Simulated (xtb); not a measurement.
**C4H3Br (SMILES C#CC(=C)Br) at GFN2-xTB**

Aim: the energy change on altering one bond length of C4H3Br at GFN2-xTB, from 2 runs. 

Program for the calculation: xtb 6.7.1.

6 further runs of the same task are left out: 6 set aside as unsound or not needed.

### 1 The system as given

The species is C4H3Br (8 atoms), meant as a singlet with charge 0. As SMILES, `C#CC(=C)Br`. Geometry: relaxed at GFN2-xTB.

Bond lengths: C1–C2 1.201 Å, C2–C3 1.406 Å, C3–C4 1.327 Å, C3–Br5 1.929 Å, C1–H6 1.049 Å, C4–H7 1.076 Å, C4–H8 1.077 Å. Angles: C1–C2–C3 176.9°, C2–C3–C4 125.6°, C2–C3–Br5 114.0°, C4–C3–Br5 120.4°, C2–C1–H6 178.1°, C3–C4–H7 121.9°, C3–C4–H8 120.4°, H7–C4–H8 117.7°.

### 2 Energy and gradient at GFN2-xTB

The input, mol.coord:

```
$coord
     -1.058605677754      3.235494584278      2.189663455126  c
     -0.393119725706      1.577978005846      0.789395294040  c
      0.409012322414     -0.262161705269     -0.951628281839  c
      0.358329867752     -2.740972154725     -0.581374242241  c
      1.668836037918      1.110686529749     -4.083792641623  br
     -1.649504139663      4.637350115309      3.460390890370  h
      1.002707578988     -4.053330256494     -1.995116150596  h
     -0.337694058471     -3.505045118695      1.172461676763  h
$end
```

Launch:

```sh
xtb --grad --json --gfn 2 -- mol.coord > run.log 2> xtb.err
```

The program printed:

```text
* xtb version 6.7.1
[...]
          :  # basis functions                  29          :
[...]
          :  # electrons                        26          :
[...]
          :  Hamiltonian                  GFN2-xTB          :
[...]
          :  net charge                          0          :
          :  unpaired electrons                  0          :
[...]
   *** convergence criteria satisfied after 13 iterations ***
[...]
         ::                     SUMMARY                     ::
         :::::::::::::::::::::::::::::::::::::::::::::::::::::
         :: total energy             -14.068141653124 Eh    ::
         :: gradient norm              0.000946526790 Eh/a0 ::
         :: HOMO-LUMO gap              3.688504007798 eV    ::
         ::.................................................::
         :: SCC energy               -14.325121494627 Eh    ::
         :: -> isotropic ES            0.005923882137 Eh    ::
         :: -> anisotropic ES         -0.000709986722 Eh    ::
         :: -> anisotropic XC          0.013477988682 Eh    ::
         :: -> dispersion             -0.005172048773 Eh    ::
         :: repulsion energy           0.256979841503 Eh    ::
         :: add. restraining           0.000000000000 Eh    ::
         :: total charge              -0.000000000000 e     ::
         :::::::::::::::::::::::::::::::::::::::::::::::::::::
[...]
        13        2.0000           -0.4041089             -10.9964 (HOMO)
        14                         -0.2685588              -7.3079 (LUMO)
[...]
     #   Z          covCN         q      C6AA      α(0)
     1   6 c        1.909    -0.077    33.204     9.306
     2   6 c        2.074    -0.011    31.226     9.027
     3   6 c        2.877     0.113    25.504     8.279
     4   6 c        2.925    -0.087    30.180     9.009
     5  35 br       1.099    -0.162   189.521    22.197
     6   1 h        0.928     0.095     1.835     2.118
     7   1 h        0.926     0.067     2.114     2.274
     8   1 h        0.926     0.061     2.184     2.311
[...]
     #   Z sym  total        # sym  WBO       # sym  WBO       # sym  WBO
 ---------------------------------------------------------------------------
     1   6 c    3.972 --     2 c    2.810     6 h    0.968     4 c    0.134
     2   6 c    3.981 --     1 c    2.810     3 c    1.129
     3   6 c    3.943 --     4 c    1.837     2 c    1.129     5 br   0.952
     4   6 c    3.989 --     3 c    1.837     7 h    0.972     8 h    0.965
                             1 c    0.134
     5  35 br   1.123 --     3 c    0.952
     6   1 h    0.990 --     1 c    0.968
     7   1 h    0.995 --     4 c    0.972
     8   1 h    0.996 --     4 c    0.965
 ---------------------------------------------------------------------------
[...]
molecular dipole:
                 x           y           z       tot (Debye)
 q only:       -0.278      -0.286       0.690
   full:       -0.420      -0.375       1.038       3.002
molecular quadrupole (traceless):
[...]
          | TOTAL ENERGY              -14.068141653124 Eh   |
          | GRADIENT NORM               0.000946526790 Eh/α |
          | HOMO-LUMO GAP               3.688504007798 eV   |
           -------------------------------------------------
[...]
```

Standard error:

```text
normal termination of xtb
```

Wall time 0.051 s (1 thread of Intel Xeon Platinum 8375C at 2.90GHz (Ice Lake), shared host).

### 3 The distorted shape

The input, input.inp:

```
$chrg 0
$spin 0
$end
```

The input, start.xyz:

```xyz
8

C     -0.37602800     1.91431800     0.69466900
C     -0.02386800     1.03719800    -0.04632100
C      0.40060200     0.06343800    -0.96763100
C      0.37378200    -1.24829200    -0.77170100
Br     1.06727200     0.78991800    -2.62510100
H     -0.68871800     2.65614800     1.36710900
H      0.71477200    -1.94276200    -1.51982100
H     -0.17870000    -1.85479000     0.62044000
```

Launch:

```sh
xtb start.xyz --input input.inp --grad --parallel 1 | tee out.txt
```

The program printed, cut to the lines that bear on the results:

```text
* xtb version 6.7.1
[...]
          :  # basis functions                  29          :
[...]
          :  # electrons                        26          :
[...]
          :  Hamiltonian                  GFN2-xTB          :
[...]
          :  net charge                          0          :
          :  unpaired electrons                  0          :
[...]
   *** convergence criteria satisfied after 14 iterations ***
[...]
         ::                     SUMMARY                     ::
         :::::::::::::::::::::::::::::::::::::::::::::::::::::
         :: total energy             -13.997671527040 Eh    ::
         :: gradient norm              0.107789709977 Eh/a0 ::
         :: HOMO-LUMO gap              3.750770427700 eV    ::
         ::.................................................::
         :: SCC energy               -14.236322727982 Eh    ::
         :: -> isotropic ES            0.005083880041 Eh    ::
         :: -> anisotropic ES         -0.000288136884 Eh    ::
         :: -> anisotropic XC          0.015727074370 Eh    ::
         :: -> dispersion             -0.005545645070 Eh    ::
         :: repulsion energy           0.238651200942 Eh    ::
         :: add. restraining           0.000000000000 Eh    ::
         :: total charge               0.000000000000 e     ::
         :::::::::::::::::::::::::::::::::::::::::::::::::::::
[...]
        13        2.0000           -0.4065589             -11.0630 (HOMO)
        14                         -0.2687206              -7.3123 (LUMO)
[...]
molecular dipole:
                 x           y           z       tot (Debye)
 q only:       -0.221      -0.183       0.544
   full:       -0.364      -0.279       0.894       2.554
molecular quadrupole (traceless):
[...]
          | TOTAL ENERGY              -13.997671527040 Eh   |
          | GRADIENT NORM               0.107789709977 Eh/α |
          | HOMO-LUMO GAP               3.750770427700 eV   |
           -------------------------------------------------
[...]
```

Standard error:

```text
normal termination of xtb
```

Run time: 0.047 s. Hardware: 1 thread of Intel Xeon Platinum 8375C at 2.90GHz (Ice Lake), shared host.

### 4 Summary of results

At GFN2-xTB:

| quantity | value |
| --- | --- |
| first shape: total energy | -14.06814 Eh |
| first shape: dipole moment | 3.00 D |
| first shape: HOMO energy | -11.00 eV |
| first shape: LUMO energy | -7.31 eV |
| first shape: HOMO–LUMO gap | 3.69 eV |
| first shape: dispersion energy | -13.58 kJ/mol |
| first shape: largest force on an atom | 0.028 eV/Å |
| first shape: mean polarisability (D4 model) | 64.5 bohr³ |
| distorted shape: total energy | -13.99767 Eh |
| distorted shape: dipole moment | 2.55 D |
| distorted shape: HOMO energy | -11.06 eV |
| distorted shape: LUMO energy | -7.31 eV |
| distorted shape: HOMO–LUMO gap | 3.75 eV |
| distorted shape: dispersion energy | -14.56 kJ/mol |
| distorted shape: largest force on an atom | 4.454 eV/Å |
| distorted shape: mean polarisability (D4 model) | 67.3 bohr³ |
| energy change with the C4–H8 bond stretched from 1.077 to 1.616 Å | 1.918 eV |

With the C4–H8 bond stretched from 1.077 to 1.616 Å the energy rises by 1.92 eV (185 kJ/mol). Mulliken charges (first shape) run from -0.16 on Br5 to +0.11 on C3. Mulliken charges (distorted shape) run from -0.15 on Br5 to +0.11 on C3.
